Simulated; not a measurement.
# RaGe2 (AlB2 type): from the first guess to the electronic structure

What volume does RaGe2 (AlB2 type) take, and is it a metal or an insulator at this level? The pressure is brought towards zero step by step, and the electronic structure follows. The start comes from a prototype table, not from a measured structure.

Computed with an electronic-structure code (DFT PBE, scalar-relativistic, plane waves, PAW, unless a step's input says otherwise).

**1. The system as given**

The structure is hexagonal, space group P6/mmm (No. 191). Conventional cell: a = 4.919 Å, b = 4.919 Å, c = 5.327 Å, α = 90.00°, β = 90.00°, γ = 120.00°. Ra (site symmetry 6/mmm) is surrounded by 12 Ge at 3.89 Å. Ge (site symmetry -6m2) is surrounded by 3 Ge at 2.84 Å.

Structure file:

```xyz
3
Lattice="4.9195 0.0000 0.0000 -2.4597 4.2604 0.0000 0.0000 0.0000 5.3266" Properties=species:S:1:pos:R:3 pbc="T T T"
Ra    0.0000    0.0000    0.0000
Ge    0.0000    2.8403    2.6633
Ge    2.4597    1.4201    2.6633
```

**2. At the starting volume (PBE, 4×4×4 mesh)**

input.yaml reads:

```yaml
crystal:
  lattice:
    - [4.9194980917, 0.0, 0.0]
    - [-2.4597490458, 4.2604103213, 0.0]
    - [0.0, 0.0, 5.3266459037]
  atoms:
    - { symbol: Ra, position: [0.0, 0.0, 0.0] }
    - { symbol: Ge, position: [0.3333333333, 0.6666666667, 0.5] }
    - { symbol: Ge, position: [0.6666666667, 0.3333333333, 0.5] }
basis:
  ecutwfc: 600
  ecutrho_ratio: 5
kpoints:
  mp_grid: { grid: [4, 4, 4] }
hamiltonian:
  xc: pbe
scf:
  occupations: { method: gaussian, width: 0.05 }
output:
  forces: true
  stress: true
  eigenvalues: true
```

On the command line:

```console
dft run input.yaml --threads 2 --pin off --max-ram 3072MiB --backend cpu --events-out ev --progress --plain --runs-dir out
```

Standard output, cut to the lines that bear on the results:

```text
Warning: RAYON_NUM_THREADS=2 ignored (pool sized by the plan → 2); use --threads N
[...]
Pseudopotentials: kind: paw
Pseudopotential: Ra, paw, valence charge 20, recommended cutoff 540 eV (normal), Ra.paw
Pseudopotential: Ge, paw, valence charge 14, recommended cutoff 420 eV (normal), Ge.paw
Functional definition: PBE
[...]
Crystal: 3 atoms, lattice volume = 111.642 Å³
Basis set: ecut = 600 eV, 3717 PW (Γ), exchange–correlation on 90×90×96 points (8 copies of the dense FFT grid, shifted against one another)
Bands: 29, of which v1, the nominal top of the filled ones, is band 24 counted from 1 (23 counted from 0)
Symmetry: 24 space group operations
Space group: P6/mmm (ITA 191), of the structure as read, at distance tolerance 4.8e-5 Å
[...]
SCF iter   8: F=-23949.095580 eV  HF=-23949.095580 eV  |F-HF|=4.38e-9  |Δ(HF+E_count)|=   7.97e-7  Δρ=3.76e-6  dr2=1.63e-8  ethr=2.08e-10  ⟨swp⟩=10.4  Hψ=2296  notcnv=0
[...]
SCF converged after 8 iterations
Free energy (F): -23949.095580 eV
[...]
E sigma→0 (E₀):  -23949.094157 eV
Entropy (-TS):   -0.002845 eV (-0.948 meV/atom)
Fermi energy:    7.403890 eV
[...]
--- Forces (eV/Å), atoms counted from 1 ---
  atom   1  Ra     0.00000000     0.00000000     0.00000000
  atom   2  Ge     0.00000000     0.00000000     0.00000000
  atom   3  Ge     0.00000000    -0.00000000     0.00000000
[...]
--- Stress (GPa, compression-positive) ---
       -5.198671       0.000000       0.000000
        0.000000      -5.198671       0.000000
        0.000000       0.000000      -3.640030
  P = ⅓ Tr σ = -4.6791 GPa (-46.791 kbar)
--- Band table (eV; the first three rows and the last of 12) ---
[...]
```

Wall time 1.6 s (2 threads of Intel Xeon 6975P-C (Granite Rapids), shared host); peak memory 0.68 GiB.

Read off: volume 37.214 Å³/atom, pressure -4.68 GPa, no gap.

**3. Shape and atoms relaxed at this volume (PBE, 4×4×4 mesh)**

Changes to input.yaml since step 2:

```diff
@@ -22 +22,5 @@
   eigenvalues: true
+relax:
+  f_tol: 0.04
+  max_steps: 40
+  cell: { stress_tol: 0.4, fix: [volume] }
```

On the command line:

```console
dft run input.yaml --threads 2 --pin off --max-ram 3072MiB --backend cpu --events-out ev --progress --plain --runs-dir out
```

Standard output:

```text
Warning: RAYON_NUM_THREADS=2 ignored (pool sized by the plan → 2); use --threads N
Engine: dft, x86_64-unknown-linux-gnu
Pseudopotentials: kind: paw
Pseudopotential: Ra, paw, valence charge 20, recommended cutoff 540 eV (normal), Ra.paw
Pseudopotential: Ge, paw, valence charge 14, recommended cutoff 420 eV (normal), Ge.paw
Functional definition: PBE
  parameter kappa = 0.804
  parameter beta = 0.06672455060314922
  exchange = pbe_x(kappa = kappa, mu = beta*pi^2/3)
  correlation = pbe_c(beta = beta)
Crystal: 3 atoms, lattice volume = 111.642 Å³
Basis set: ecut = 600 eV, 3717 PW (Γ), exchange–correlation on 90×90×96 points (8 copies of the dense FFT grid, shifted against one another)
Bands: 29, of which v1, the nominal top of the filled ones, is band 24 counted from 1 (23 counted from 0)
Symmetry: 24 space group operations
Space group: P6/mmm (ITA 191), of the structure as read, at distance tolerance 4.8e-5 Å
k-points: 12 of 64
Non-local potential: Ra, projectors of the file, l = 0: 3, l = 1: 3, l = 2: 3, l = 3: 3
Non-local potential: Ge, projectors of the file, l = 0: 2, l = 1: 2, l = 2: 3, l = 3: 1
PAW form: soft (Blöchl's): semilocal exchange-correlation on the pseudo side does not see the compensation charge
PAW one-centre angular grid: Ra, 590 points (default); XC on 64 Gauss nodes
PAW one-centre angular grid: Ge, 590 points (default); XC on 64 Gauss nodes
Initial density: superposition of atomic densities (chi_scale 0.1, normalization cell, long waves kept (reshape's long-wave potential 0.00 eV rms))
Initial wavefunctions: pseudopotential atomic-orbital guess
Functional: x = pbe(κ = 0.804, μ = 0.2195149727645171), c = pbe(β = 0.06672455060314922)
SCF iter   1: F=—  HF=-23951.008658 eV  |F-HF|=—  |Δ(HF+E_count)|=         —  Δρ=4.36e-2  dr2=5.23e0  ethr=3.10e-3  ⟨swp⟩=8.0  Hψ=1716  notcnv=0
preconditioner: auto → Resta (q_TF=auto, 2.370 Å⁻¹)  ε∞=2.5  [insulator: Δε(μ)=0.081 eV  Ē_g=16.947 eV  σ=0.050 eV  W_gap=0.55  n_scr=22 (ndim 8)  ℏωp=21.1 eV  f_vac=0.000  D(μ)=4.59/eV (n_scr^D=28)  ε∞_Penn≈2.5]
SCF iter   2: F=—  HF=-23949.262184 eV  |F-HF|=—  |Δ(HF+E_count)|=    1.75e0  Δρ=1.33e-2  dr2=3.67e-1  ethr=3.10e-3  ⟨swp⟩=3.8  Hψ=818  notcnv=0  defer=8
SCF iter   3: F=—  HF=-23949.100795 eV  |F-HF|=—  |Δ(HF+E_count)|=   1.61e-1  Δρ=6.67e-3  dr2=5.46e-2  ethr=7.65e-4  ⟨swp⟩=3.4  Hψ=713  notcnv=0  defer=8
SCF iter   4: F=—  HF=-23949.092927 eV  |F-HF|=—  |Δ(HF+E_count)|=   7.87e-3  Δρ=2.34e-3  dr2=8.54e-3  ethr=1.14e-4  ⟨swp⟩=3.1  Hψ=656  notcnv=0  defer=8
SCF iter   5: F=—  HF=-23949.095378 eV  |F-HF|=—  |Δ(HF+E_count)|=   2.45e-3  Δρ=5.22e-4  dr2=4.76e-4  ethr=1.78e-5  ⟨swp⟩=3.0  Hψ=596  notcnv=0  defer=8
SCF iter   6: F=—  HF=-23949.095560 eV  |F-HF|=—  |Δ(HF+E_count)|=   1.82e-4  Δρ=7.16e-5  dr2=6.66e-6  ethr=9.92e-7  ⟨swp⟩=2.0  Hψ=419  notcnv=0  defer=8
SCF iter   7: F=—  HF=-23949.095579 eV  |F-HF|=—  |Δ(HF+E_count)|=   1.87e-5  Δρ=2.34e-5  dr2=8.85e-7  ethr=1.39e-8  ⟨swp⟩=2.1  Hψ=570  notcnv=0  defer=8
SCF iter   8: F=-23949.095580 eV  HF=-23949.095580 eV  |F-HF|=4.37e-9  |Δ(HF+E_count)|=   7.96e-7  Δρ=3.76e-6  dr2=1.63e-8  ethr=2.08e-10  ⟨swp⟩=10.4  Hψ=2296  notcnv=0
SCF 1 converged in 8 iterations: F = -23949.095580 eV  dr2 = 1.63e-8
relax step   1: F+E_penalty+E_count = -23949.09557993 eV  Δ(F+E_penalty+E_count) = +0.000e0 eV  max|allowed force component| = 3.947e-16 eV/Å  Δτ_max = 0.0000 Å  P = -4.679 GPa  Ω = 111.642 Å³  fix = [volume]  reactions: volume -4.679 GPa  (8 SCF iters, dr2 threshold 1.00e-7 eV, accepted)
[... 11 lines left out ...]
relax step   2: F+E_penalty+E_count = -23949.10707988 eV  Δ(F+E_penalty+E_count) = -1.150e-2 eV  max|allowed force component| = 2.652e-16 eV/Å  Δτ_max = 0.0000 Å  P = -4.609 GPa  Ω = 111.642 Å³  energy of the carried Pulay correction = -1.538e-6 eV  fix = [volume]  reactions: volume -4.609 GPa  (5 SCF iters, dr2 threshold 3.00e-7 eV, accepted)
[... 9 lines left out ...]
relax step   3: F+E_penalty+E_count = -23949.10708120 eV  Δ(F+E_penalty+E_count) = -1.316e-6 eV  max|allowed force component| = 1.542e-16 eV/Å  Δτ_max = 0.0000 Å  P = -4.609 GPa  Ω = 111.642 Å³  fix = [volume]  reactions: volume -4.609 GPa  stress off target by 1.96e-1 GPa on what of the cell is left free  SCF on the basis re-selected at this cell (its energy is not comparable with the rows above)  (4 SCF iters)
basis re-selected at this cell: Δ(F+E_penalty+E_count) = -1.316e-6 eV, ΔP = -0.000 GPa vs the last step (what re-selecting the basis moved, of the pressure what is left beyond the Pulay correction that the steps carried, after the strain that the cell walked since its last selection, with what the two solves' SCF thresholds leave and, on support functions, any second-order correction that the steps lacked; it is no measure of the basis error at this ecutwfc). The dense FFT grid was sized anew with the basis: this SCF ran on 45×45×50 points, the steps before it on 45×45×48, so part of this shift can come from that change (see relax.cell in the input reference). This SCF's stress stands 1.96e-1 GPa from its target on what of the cell is left free (relax.cell.stress_tol is 4.00e-1 GPa) and its largest allowed force component is 1.54e-16 eV/Å (relax.f_tol is 4.00e-2 eV/Å): within both
SCF converged after 4 iterations
Free energy (F): -23949.107081 eV
Harris-Foulkes:  -23949.107081 eV  (|F-HF|=1.81e-8)
Internal energy: -23949.104982 eV  (E = F + TS)
E sigma→0 (E₀):  -23949.106032 eV
Entropy (-TS):   -0.002099 eV (-0.700 meV/atom)
Fermi energy:    7.433969 eV
--- Per-component energies (eV) ---
  E_band       = -932.130093
  E_kinetic    = 539.902341
  E_local      = -8272.563770  (includes V_loc(G=0)·N_el)
  E_nonlocal   = 1316.331478
  E_hartree    = 3421.079693
  E_xc         = -746.287927
  E_vxc        = -319.439271  (∫ρ·V_xc dr)
  E_paw        = -15462.881550  (= ΣΔE_a)
  E_vpaw       = -1038.519379  (= ΣTr[D̂ρ^β])
  E_aug_tail   = 0.000267  (compensation charges beyond the density's cutoff)
  E_ewald      = -4744.685513
  E_smearing   = -0.002099  (= −TS)
  E_closure    = 0.000000  (closes the sum)
  Σ components = -23949.107081   (vs F -23949.107081, Δ=0.00e0)
--- Forces (eV/Å), atoms counted from 1 ---
  atom   1  Ra    -0.00000000     0.00000000     0.00000000
  atom   2  Ge     0.00000000    -0.00000000    -0.00000000
  atom   3  Ge    -0.00000000     0.00000000     0.00000000
  max |Σ_I F_I| component: 3.70e-17 eV/Å
--- Stress (GPa, compression-positive) ---
       -4.707104      -0.000000       0.000000
       -0.000000      -4.707104       0.000000
        0.000000       0.000000      -4.413122
  P = ⅓ Tr σ = -4.6091 GPa (-46.091 kbar)
--- Band table (eV; the first three rows and the last of 12) ---
  k-point 0: bands = ["-56.6852", "-56.6852", "-56.6786", "-56.6770", "-56.6770", "-22.6195", "-16.6095", "-16.6095", "-16.5846", "-16.5760", "-16.5760", "-16.5638", "-16.5638", "-16.5406", "-16.5406", "-16.5212", "-4.3236", "-4.2401", "-4.2401", "-2.0630", "3.3925", "6.2233", "6.2233", "6.3241", "7.5985", "9.7417", "9.7417", "10.5350", "10.6901"]
[... 3 lines left out ...]
--- Relaxed structure (2 steps of the walk, 2 accepted, 1 SCFs on fresh bases) ---
  F+E_penalty+E_count = -23949.10708120 eV   max|allowed force component| = 1.542e-16 eV/Å   (the final SCF, on the basis selected at the relaxed cell)
  cell:  # Å, volume = 111.6416 Å³
    - [4.876083670291756, -2.8612640228565698e-11, 0.0]
    - [-2.4380418351210986, 4.222812329465432, 0.0]
    - [0.0, 0.0, 5.4219202067538825]
  atoms:
    - { symbol: Ra, position: [-6.834236262022769e-35, 2.511403830441557e-36, 0.0] }
    - { symbol: Ge, position: [0.3333333333333333, 0.6666666666666665, 0.5] }
    - { symbol: Ge, position: [0.6666666666666666, 0.3333333333333333, 0.5] }
```

It took 4.4 s on 2 threads of Intel Xeon 6975P-C (Granite Rapids), shared host; peak memory 0.7 GiB.

How the relaxation went:

| step | energy from step 1 (meV/atom) | largest force component (eV/Å) | pressure (GPa) | volume (Å³/atom) |
| --- | --- | --- | --- | --- |
| 1 | 0.0 | 0.000 | -4.68 | 37.214 |
| 2 | -3.8 | 0.000 | -4.61 | 37.214 |
| 3 | -3.8 | 0.000 | -4.61 | 37.214 |

Step 1 is the start. Step 3 repeats the geometry before it on a plane-wave basis chosen anew for the final cell, which leaves the energy as it was. The run keeps the 24 symmetry operations that it found, so it can't reach a distortion that breaks them.

In short: volume 37.214 Å³/atom, pressure -4.61 GPa, metallic.

**4. Next volume: 36.070 Å³/atom, shape and atoms relaxed (PBE, 4×4×4 mesh)**

Changes to input.yaml since step 3:

```diff
@@ -2,5 +2,5 @@
   lattice:
-    - [4.9194980917, 0.0, 0.0]
-    - [-2.4597490458, 4.2604103213, 0.0]
-    - [0.0, 0.0, 5.3266459037]
+    - [4.8256200907, 0.0, 0.0]
+    - [-2.4128100453, 4.1791095876, 0.0]
+    - [0.0, 0.0, 5.3658076541]
   atoms:
```

On the command line:

```console
dft run input.yaml --threads 2 --pin off --max-ram 3072MiB --backend cpu --events-out ev --progress --plain --runs-dir out
```

Standard output:

```text
Warning: RAYON_NUM_THREADS=2 ignored (pool sized by the plan → 2); use --threads N
Engine: dft, x86_64-unknown-linux-gnu
Pseudopotentials: kind: paw
Pseudopotential: Ra, paw, valence charge 20, recommended cutoff 540 eV (normal), Ra.paw
Pseudopotential: Ge, paw, valence charge 14, recommended cutoff 420 eV (normal), Ge.paw
Functional definition: PBE
  parameter kappa = 0.804
  parameter beta = 0.06672455060314922
  exchange = pbe_x(kappa = kappa, mu = beta*pi^2/3)
  correlation = pbe_c(beta = beta)
Crystal: 3 atoms, lattice volume = 108.211 Å³
Basis set: ecut = 600 eV, 3633 PW (Γ), exchange–correlation on 90×90×96 points (8 copies of the dense FFT grid, shifted against one another)
Bands: 29, of which v1, the nominal top of the filled ones, is band 24 counted from 1 (23 counted from 0)
Symmetry: 24 space group operations
Space group: P6/mmm (ITA 191), of the structure as read, at distance tolerance 4.8e-5 Å
k-points: 12 of 64
Non-local potential: Ra, projectors of the file, l = 0: 3, l = 1: 3, l = 2: 3, l = 3: 3
Non-local potential: Ge, projectors of the file, l = 0: 2, l = 1: 2, l = 2: 3, l = 3: 1
PAW form: soft (Blöchl's): semilocal exchange-correlation on the pseudo side does not see the compensation charge
PAW one-centre angular grid: Ra, 590 points (default); XC on 64 Gauss nodes
PAW one-centre angular grid: Ge, 590 points (default); XC on 64 Gauss nodes
Initial density: superposition of atomic densities (chi_scale 0.1, normalization cell, long waves kept (reshape's long-wave potential 0.00 eV rms))
Initial wavefunctions: pseudopotential atomic-orbital guess
Functional: x = pbe(κ = 0.804, μ = 0.2195149727645171), c = pbe(β = 0.06672455060314922)
SCF iter   1: F=—  HF=-23951.147478 eV  |F-HF|=—  |Δ(HF+E_count)|=         —  Δρ=4.51e-2  dr2=5.76e0  ethr=3.10e-3  ⟨swp⟩=8.4  Hψ=1752  notcnv=0
preconditioner: auto → Resta (q_TF=auto, 2.383 Å⁻¹)  ε∞=2.6  [insulator: Δε(μ)=0.063 eV  Ē_g=16.941 eV  σ=0.050 eV  W_gap=0.62  n_scr=22 (ndim 8)  ℏωp=21.4 eV  f_vac=0.000  D(μ)=4.85/eV (n_scr^D=40)  ε∞_Penn≈2.6]
SCF iter   2: F=—  HF=-23949.355653 eV  |F-HF|=—  |Δ(HF+E_count)|=    1.79e0  Δρ=1.34e-2  dr2=3.33e-1  ethr=3.10e-3  ⟨swp⟩=4.1  Hψ=821  notcnv=0  defer=8
SCF iter   3: F=—  HF=-23949.207478 eV  |F-HF|=—  |Δ(HF+E_count)|=   1.48e-1  Δρ=7.20e-3  dr2=6.38e-2  ethr=6.93e-4  ⟨swp⟩=3.4  Hψ=705  notcnv=0  defer=8
SCF iter   4: F=—  HF=-23949.197891 eV  |F-HF|=—  |Δ(HF+E_count)|=   9.59e-3  Δρ=2.42e-3  dr2=8.62e-3  ethr=1.33e-4  ⟨swp⟩=3.1  Hψ=677  notcnv=0  defer=8
SCF iter   5: F=—  HF=-23949.200289 eV  |F-HF|=—  |Δ(HF+E_count)|=   2.40e-3  Δρ=5.72e-4  dr2=6.80e-4  ethr=1.80e-5  ⟨swp⟩=2.0  Hψ=568  notcnv=0  defer=8
SCF iter   6: F=—  HF=-23949.200443 eV  |F-HF|=—  |Δ(HF+E_count)|=   1.54e-4  Δρ=1.12e-4  dr2=1.56e-5  ethr=1.42e-6  ⟨swp⟩=2.0  Hψ=418  notcnv=0  defer=8
SCF iter   7: F=—  HF=-23949.200482 eV  |F-HF|=—  |Δ(HF+E_count)|=   3.99e-5  Δρ=3.27e-5  dr2=1.35e-6  ethr=3.24e-8  ⟨swp⟩=2.0  Hψ=576  notcnv=0  defer=8
SCF iter   8: F=-23949.200483 eV  HF=-23949.200483 eV  |F-HF|=9.93e-10  |Δ(HF+E_count)|=   8.76e-7  Δρ=5.14e-6  dr2=3.42e-8  ethr=2.08e-10  ⟨swp⟩=10.5  Hψ=2436  notcnv=0
SCF 1 converged in 8 iterations: F = -23949.200483 eV  dr2 = 3.42e-8
relax step   1: F+E_penalty+E_count = -23949.20048337 eV  Δ(F+E_penalty+E_count) = +0.000e0 eV  max|allowed force component| = 1.480e-16 eV/Å  Δτ_max = 0.0000 Å  P = -4.089 GPa  Ω = 108.211 Å³  fix = [volume]  reactions: volume -4.089 GPa  (8 SCF iters, dr2 threshold 1.00e-7 eV, accepted)
Initial density: handed on by an earlier stage of this run
Initial wavefunctions: pseudopotential atomic-orbital guess (no wavefunctions were taken with the density)
iter 1 solved again at ethr=1.63e-7 eV; its pass at ethr=3.10e-3 eV (dr2=7.83e-5 eV) is discarded
SCF iter   1: F=—  HF=-23949.200472 eV  |F-HF|=—  |Δ(HF+E_count)|=         —  Δρ=5.15e-6  dr2=3.52e-8  ethr=1.63e-7  ⟨swp⟩=3.3  Hψ=2572  notcnv=0
eigensolver tolerance schedule: the retry pair's looser diagonalisation over-reported the residual by 2225.04 of it (diagonalisation noise at 0.13 of the residual, at the tolerance the schedule requests for it); recorded, not acted on — ethr = c·dr2/N_el stays at c = 1.0e-1
preconditioner: auto → Resta (q_TF=auto, 2.383 Å⁻¹)  ε∞=3.2  [insulator: Δε(μ)=0.156 eV  Ē_g=9.546 eV  σ=0.050 eV  W_gap=0.97  n_scr=22 (ndim 8)  ℏωp=14.3 eV  f_vac=0.000  D(μ)=0.35/eV (n_scr^D=0)  ε∞_Penn≈3.2]
SCF iter   2: F=—  HF=-23949.200483 eV  |F-HF|=—  |Δ(HF+E_count)|=   1.16e-5  Δρ=3.01e-6  dr2=1.29e-8  ethr=7.33e-11  ⟨swp⟩=3.5  Hψ=894  notcnv=0
SCF iter   3: F=-23949.200483 eV  HF=-23949.200483 eV  |F-HF|=9.09e-10  |Δ(HF+E_count)|=   8.32e-9  Δρ=1.06e-6  dr2=1.71e-9  ethr=4.00e-12  ⟨swp⟩=6.2  Hψ=1822  notcnv=0
SCF 2 converged in 3 iterations: F = -23949.200483 eV  dr2 = 1.71e-9
relax step   2: F+E_penalty+E_count = -23949.20048339 eV  Δ(F+E_penalty+E_count) = -1.425e-8 eV  max|allowed force component| = 1.480e-16 eV/Å  Δτ_max = 0.0000 Å  P = -4.089 GPa  Ω = 108.211 Å³  fix = [volume]  reactions: volume -4.089 GPa  stress off target by 9.20e-2 GPa on what of the cell is left free  SCF on the basis re-selected at this cell (its energy is not comparable with the rows above)  (3 SCF iters)
basis re-selected at this cell: Δ(F+E_penalty+E_count) = -1.425e-8 eV, ΔP = -0.000 GPa vs the last step (what re-selecting the basis moved, of the pressure what is left beyond the Pulay correction that the steps carried, after the strain that the cell walked since its last selection, with what the two solves' SCF thresholds leave and, on support functions, any second-order correction that the steps lacked; it is no measure of the basis error at this ecutwfc). This SCF's stress stands 9.20e-2 GPa from its target on what of the cell is left free (relax.cell.stress_tol is 4.00e-1 GPa) and its largest allowed force component is 1.48e-16 eV/Å (relax.f_tol is 4.00e-2 eV/Å): within both
SCF converged after 3 iterations
Free energy (F): -23949.200483 eV
Harris-Foulkes:  -23949.200483 eV  (|F-HF|=9.09e-10)
Internal energy: -23949.200041 eV  (E = F + TS)
E sigma→0 (E₀):  -23949.200262 eV
Entropy (-TS):   -0.000443 eV (-0.148 meV/atom)
Fermi energy:    7.761644 eV
--- Per-component energies (eV) ---
  E_band       = -915.367787
  E_kinetic    = 540.789950
  E_local      = -8191.149100  (includes V_loc(G=0)·N_el)
  E_nonlocal   = 1316.656130
  E_hartree    = 3388.680069
  E_xc         = -746.758500
  E_vxc        = -320.089575  (∫ρ·V_xc dr)
  E_paw        = -15463.116136  (= ΣΔE_a)
  E_vpaw       = -1038.935883  (= ΣTr[D̂ρ^β])
  E_aug_tail   = 0.000271  (compensation charges beyond the density's cutoff)
  E_ewald      = -4794.302725
  E_smearing   = -0.000443  (= −TS)
  E_closure    = -0.000000  (closes the sum)
  Σ components = -23949.200483   (vs F -23949.200483, Δ=0.00e0)
--- Forces (eV/Å), atoms counted from 1 ---
  atom   1  Ra     0.00000000    -0.00000000     0.00000000
  atom   2  Ge     0.00000000     0.00000000     0.00000000
  atom   3  Ge    -0.00000000    -0.00000000     0.00000000
  max |Σ_I F_I| component: 1.85e-17 eV/Å
--- Stress (GPa, compression-positive) ---
       -4.135462       0.000000       0.000000
        0.000000      -4.135462       0.000000
        0.000000       0.000000      -3.997391
  P = ⅓ Tr σ = -4.0894 GPa (-40.894 kbar)
--- Band table (eV; the first three rows and the last of 12) ---
  k-point 0: bands = ["-56.2674", "-56.2674", "-56.2617", "-56.2599", "-56.2599", "-22.2107", "-16.2834", "-16.2834", "-16.2564", "-16.2469", "-16.2469", "-16.2338", "-16.2338", "-16.2079", "-16.2079", "-16.1868", "-3.9371", "-3.8318", "-3.8318", "-1.8658", "3.8366", "6.4953", "6.4953", "6.6287", "7.9273", "10.0905", "10.0905", "10.9537", "11.1093"]
[... 3 lines left out ...]
--- Relaxed structure (1 steps of the walk, 1 accepted, 1 SCFs on fresh bases) ---
  F+E_penalty+E_count = -23949.20048339 eV   max|allowed force component| = 1.480e-16 eV/Å   (the final SCF, on the basis selected at the relaxed cell)
  cell:  # Å, volume = 108.2111 Å³
    - [4.825620090723806, -2.88674857746242e-11, 0.0]
    - [-2.412810045336903, 4.179109587593818, 0.0]
    - [0.0, 0.0, 5.3658076541]
  atoms:
    - { symbol: Ra, position: [0.0, 0.0, 0.0] }
    - { symbol: Ge, position: [0.3333333333333333, 0.6666666666666666, 0.49999999999999994] }
    - { symbol: Ge, position: [0.6666666666666665, 0.3333333333333333, 0.49999999999999994] }
```

Wall time 3 s (2 threads of Intel Xeon 6975P-C (Granite Rapids), shared host); peak memory 0.69 GiB.

Relaxation path:

| step | energy from step 1 (meV/atom) | largest force component (eV/Å) | pressure (GPa) | volume (Å³/atom) |
| --- | --- | --- | --- | --- |
| 1 | 0.0 | 0.000 | -4.09 | 36.070 |
| 2 | 0.0 | 0.000 | -4.09 | 36.070 |

Step 1 is the start. Step 2 repeats the geometry before it on a plane-wave basis chosen anew for the final cell, which leaves the energy as it was. The run keeps the 24 symmetry operations that it found, so it can't reach a distortion that breaks them.

This gives: volume 36.070 Å³/atom, pressure -4.09 GPa, metallic.

[end of part 1 of 3]
